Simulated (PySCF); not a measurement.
# C6H9FNO+: runs on many settings, part 2 of 2

PySCF 2.14.0. Atoms count from 0. Earlier steps stand in the parts before.

## 5. Shielding tensors: PBE0/cc-pVDZ in chloroform

Job settings and geometry (Å):

```
{"job": {"kind": "nmr", "xc": "PBE0", "basis": "cc-pVDZ", "solvent": "chloroform", "pop": false}, "charge": 1, "multiplicity": 1}
C      2.951349    -0.231065    -1.468213
C      2.266637    -0.269713    -0.347343
F      2.179494     0.788130     0.476131
C      1.494847    -1.465405     0.211489
C      0.175167    -1.074836     0.504910
N     -0.860531    -0.664695     0.801528
C     -2.186789    -0.133495     0.823941
O     -2.548170     0.310568    -0.412495
C     -2.169351     1.642259    -0.745435
H      3.017046    -1.076374    -2.126816
H      3.490347     0.659136    -1.744644
H      1.502986    -2.291215    -0.505876
H      1.976033    -1.800883     1.141627
H     -2.189958     0.640719     1.608524
H     -2.846028    -0.963285     1.111363
H     -2.597094     1.826841    -1.727438
H     -2.581748     2.355295    -0.027755
H     -1.082996     1.754335    -0.795709
```

Method: GIAO PBE0/cc-pVDZ NMR shielding, non-relativistic, IEF-PCM chloroform.

Standard output:

```text
coarse grid: 15336 points
cycle   1  E = -462.9841710710  dE =  1.674e+00  |g| = 7.354e-01  |ddm| = 7.828e+00
cycle   2  E = -462.8480382543  dE =  1.361e-01  |g| = 1.104e+00  |ddm| = 2.443e+00
cycle   3  E = -463.0934366923  dE = -2.454e-01  |g| = 1.277e-01  |ddm| = 1.505e+00
cycle   4  E = -463.0955935762  dE = -2.157e-03  |g| = 8.398e-02  |ddm| = 2.475e-01
cycle   5  E = -463.0969409602  dE = -1.347e-03  |g| = 2.694e-02  |ddm| = 1.146e-01
cycle   6  E = -463.0970873851  dE = -1.464e-04  |g| = 5.137e-03  |ddm| = 3.774e-02
cycle   7  E = -463.0970915222  dE = -4.137e-06  |g| = 1.690e-03  |ddm| = 7.359e-03
final grid: 149400 points
cycle   8  E = -463.1102713863  dE = -3.350e-05  |g| = 1.065e-02  |ddm| = 6.453e-02
cycle   9  E = -463.1102577835  dE =  1.360e-05  |g| = 1.403e-02  |ddm| = 3.445e-02
cycle  10  E = -463.1102956065  dE = -3.782e-05  |g| = 1.556e-03  |ddm| = 1.837e-02
cycle  11  E = -463.1102961192  dE = -5.127e-07  |g| = 1.681e-04  |ddm| = 2.625e-03
cycle  12  E = -463.1102961217  dE = -2.531e-09  |g| = 1.365e-04  |ddm| = 3.795e-04
cycle  13  E = -463.1102961252  dE = -3.422e-09  |g| = 4.637e-05  |ddm| = 1.901e-04
cycle  14  E = -463.1102961256  dE = -4.821e-10  |g| = 8.795e-06  |ddm| = 7.275e-05
converged SCF energy = -463.1102961256

GIAO shielding tensors (ppm)
atom      isotropic    diamagn.    paramagn.     s11        s22        s33       span
  0 C       97.413     258.096    -160.683      1.163    115.742    175.333    174.171
  1 C       47.190     252.136    -204.946    -43.975     87.356     98.189    142.164
  2 F      284.758     478.880    -194.123    201.824    300.493    351.956    150.132
  3 C      177.453     253.802     -76.349    159.371    178.872    194.115     34.744
  4 C       80.233     278.225    -197.992     -5.585     -2.936    249.220    254.806
  5 N      100.061     329.427    -229.367    -21.399     -4.565    326.146    347.545
  6 C      123.424     249.163    -125.739     93.370    123.069    153.834     60.465
  7 O      294.734     390.767     -96.033    229.623    323.457    331.122    101.499
  8 C      141.024     248.056    -107.032    106.400    119.820    196.853     90.453
  9 H       26.421      30.767      -4.346     23.800     25.264     30.199      6.399
 10 H       26.212      29.244      -3.031     23.156     24.942     30.539      7.383
 11 H       27.546      28.957      -1.411     23.289     26.276     33.072      9.783
 12 H       27.110      25.471       1.639     22.844     25.458     33.028     10.184
 13 H       26.440      30.317      -3.877     22.128     26.473     30.718      8.590
 14 H       25.835      26.507      -0.672     20.695     25.787     31.022     10.327
 15 H       27.621      29.434      -1.813     24.099     25.362     33.401      9.301
 16 H       28.107      29.348      -1.241     24.638     25.900     33.784      9.146
 17 H       27.860      35.907      -8.047     23.512     27.639     32.428      8.916
```

It took 24 s on 1 thread of Intel Xeon Platinum 8488C, shared host; peak memory 0.94 GiB.

This run: σ C1 47.2, C4 80.2, C0 97.4, C6 123.4, H13 26.14, H10 26.21 ppm (means over like atoms).

## 6. NMR shieldings: OPBE/IGLO-II

Same as in step 5 but for these lines:

```diff
@@ -1,2 +1,2 @@
-{"job": {"kind": "nmr", "xc": "PBE0", "basis": "cc-pVDZ", "solvent": "chloroform", "pop": false}, "charge": 1, "multiplicity": 1}
+{"job": {"kind": "nmr", "xc": "OPBE", "basis": "IGLO-II", "pop": false, "scf": {"guess": "sap"}}, "charge": 1, "multiplicity": 1}
 C      2.951349    -0.231065    -1.468213
```

Method: GIAO OPBE/IGLO-II NMR shielding, non-relativistic, gas phase.

Standard output:

```text
final grid: 149400 points
cycle   1  E = -457.9065375950  dE =  3.115e+00  |g| = 4.587e+00  |ddm| = 7.800e+00
cycle   2  E = -434.6073353767  dE =  2.330e+01  |g| = 9.978e+00  |ddm| = 1.063e+01
cycle   3  E = -462.0870223381  dE = -2.748e+01  |g| = 2.456e+00  |ddm| = 7.218e+00
cycle   4  E = -462.0760255042  dE =  1.100e-02  |g| = 2.451e+00  |ddm| = 2.911e+00
cycle   5  E = -463.2601597266  dE = -1.184e+00  |g| = 8.409e-01  |ddm| = 1.690e+00
cycle   6  E = -463.4076962609  dE = -1.475e-01  |g| = 3.776e-01  |ddm| = 7.379e-01
cycle   7  E = -463.4250047652  dE = -1.731e-02  |g| = 2.456e-01  |ddm| = 3.749e-01
cycle   8  E = -463.4404280920  dE = -1.542e-02  |g| = 4.421e-02  |ddm| = 1.842e-01
cycle   9  E = -463.4407812338  dE = -3.531e-04  |g| = 1.732e-02  |ddm| = 2.935e-02
cycle  10  E = -463.4408463213  dE = -6.509e-05  |g| = 4.422e-03  |ddm| = 1.254e-02
cycle  11  E = -463.4408497335  dE = -3.412e-06  |g| = 1.730e-03  |ddm| = 4.259e-03
cycle  12  E = -463.4408500656  dE = -3.321e-07  |g| = 1.084e-03  |ddm| = 1.595e-03
cycle  13  E = -463.4408503101  dE = -2.445e-07  |g| = 3.253e-04  |ddm| = 8.513e-04
cycle  14  E = -463.4408503255  dE = -1.541e-08  |g| = 1.496e-04  |ddm| = 3.056e-04
cycle  15  E = -463.4408503298  dE = -4.322e-09  |g| = 5.178e-05  |ddm| = 1.151e-04
cycle  16  E = -463.4408503305  dE = -6.620e-10  |g| = 7.143e-06  |ddm| = 4.875e-05
converged SCF energy = -463.4408503305

GIAO shielding tensors (ppm)
atom      isotropic    diamagn.    paramagn.     s11        s22        s33       span
  0 C       84.862     255.649    -170.787    -10.991    102.172    163.405    174.396
  1 C       42.623     252.633    -210.010    -41.186     71.847     97.210    138.396
  2 F      251.738     477.328    -225.591    162.079    270.474    322.660    160.581
  3 C      167.682     250.622     -82.940    149.786    168.713    184.547     34.760
  4 C       72.313     271.370    -199.056    -13.246     -7.152    237.338    250.583
  5 N       87.268     333.424    -246.156    -36.622    -15.791    314.217    350.839
  6 C      110.834     247.812    -136.978     78.151    110.631    143.719     65.569
  7 O      261.604     388.108    -126.504    185.952    287.911    310.950    124.999
  8 C      128.119     247.911    -119.792     91.855    104.929    187.573     95.718
  9 H       26.582      29.763      -3.181     23.699     25.652     30.396      6.697
 10 H       26.202      29.351      -3.149     23.192     25.166     30.249      7.057
 11 H       27.881      28.700      -0.819     23.472     26.832     33.338      9.866
 12 H       27.372      26.677       0.695     22.914     26.021     33.180     10.266
 13 H       26.752      29.707      -2.954     22.569     26.884     30.803      8.234
 14 H       26.067      27.219      -1.152     21.110     26.049     31.041      9.930
 15 H       27.669      29.361      -1.691     24.372     25.311     33.325      8.954
 16 H       28.272      29.184      -0.912     24.901     26.038     33.878      8.976
 17 H       28.155      33.916      -5.761     24.016     27.741     32.707      8.691
```

Run time: 55 s. Hardware: 1 thread of Intel Xeon Platinum 8488C, shared host; peak memory 0.76 GiB.

This run: δ C1 147.4, C4 117.8, C0 105.2, C6 79.2, H10 5.79, H13 5.59 ppm (means over like atoms).

## 7. Side by side: NMR shifts

Isotropic shieldings (ppm) of some atoms, chosen among heavy atoms and hydrogens apart, with basis size and wall time:

| run | C4 | C0 | H10 | H9 | F2 | N5 | O7 | functions | time |
| --- | --- | --- | --- | --- | --- | --- | --- | --- | --- |
| PBE0/pcSseg-1 | 60.1 | 73.1 | 25.52 | 26.06 | 268.8 | 76.1 | 277.5 | 198 | 30 s |
| PBE0/cc-pVDZ in chloroform | 80.2 | 97.4 | 26.21 | 26.42 | 284.8 | 100.1 | 294.7 | 171 | 24 s |
| OPBE/IGLO-II | 72.3 | 84.9 | 26.20 | 26.58 | 251.7 | 87.3 | 261.6 | 252 | 55 s |

## 8. Summary of results

The summary covers parts 1 to 2.

| quantity | value |
| --- | --- |
| 13C shifts against TMS (PBE0/pcSseg-1) | 154.8, 126.8, 113.8, 80.0, 63.0, 22.2 ppm |
| 1H shifts against TMS (PBE0/pcSseg-1, means over atoms taken as alike) | 6.20, 5.66, 5.57, 4.37, 4.07 ppm |
| 19F shifts against CFCl3 (PBE0/pcSseg-1) | -97.8 ppm |
| 15N shifts against NH3 (PBE0/pcSseg-1) | 191.7 ppm |
| 17O shifts against H2O (PBE0/pcSseg-1) | 58.5 ppm |
| lowest singlet (PBE0/def2-SVPD) | 4.72 eV (263 nm), f = 0.013 |
| brightest single state of those computed | state 6, 6.70 eV, f = 0.046 |
| lowest triplet | 4.17 eV |
| largest coupling of the table (PBE0/def2-SVPD) | 1J(C,F) C1–F2, -415.5 Hz |
| range of the shielding of O7 | 261.6 to 294.7 ppm |

In words: Single values in the summary come from the first sound run of each kind (PBE0/pcSseg-1; PBE0/def2-SVPD; PBE0/def2-SVPD), which need not be the best level. At PBE0/pcSseg-1: Shielding is most anisotropic at N5 (span 381 ppm, paramagnetic term -264 ppm). The first singlet state (HOMO→LUMO 0.99) lies at 4.72 eV and is weak; of the 6 states computed, the strongest absorption comes from state 6 at 6.70 eV (the last computed, so partners may be missing). The lowest triplet lies 0.54 eV below the lowest singlet (triplets in Tamm-Dancoff, singlets in full TDDFT). Of the pairs tabulated at PBE0/def2-SVPD, C1–F2 couples most strongly (-415.5 Hz; Fermi contact -406.8 Hz). Couplings across rotatable bonds belong to this one conformer; where others are populated, the observed values are averages. Across the 3 runs the shielding of O7 moves most, between 261.6 (OPBE/IGLO-II) and 294.7 ppm (PBE0/cc-pVDZ in chloroform). Couplings from bases without tight functions are rough.
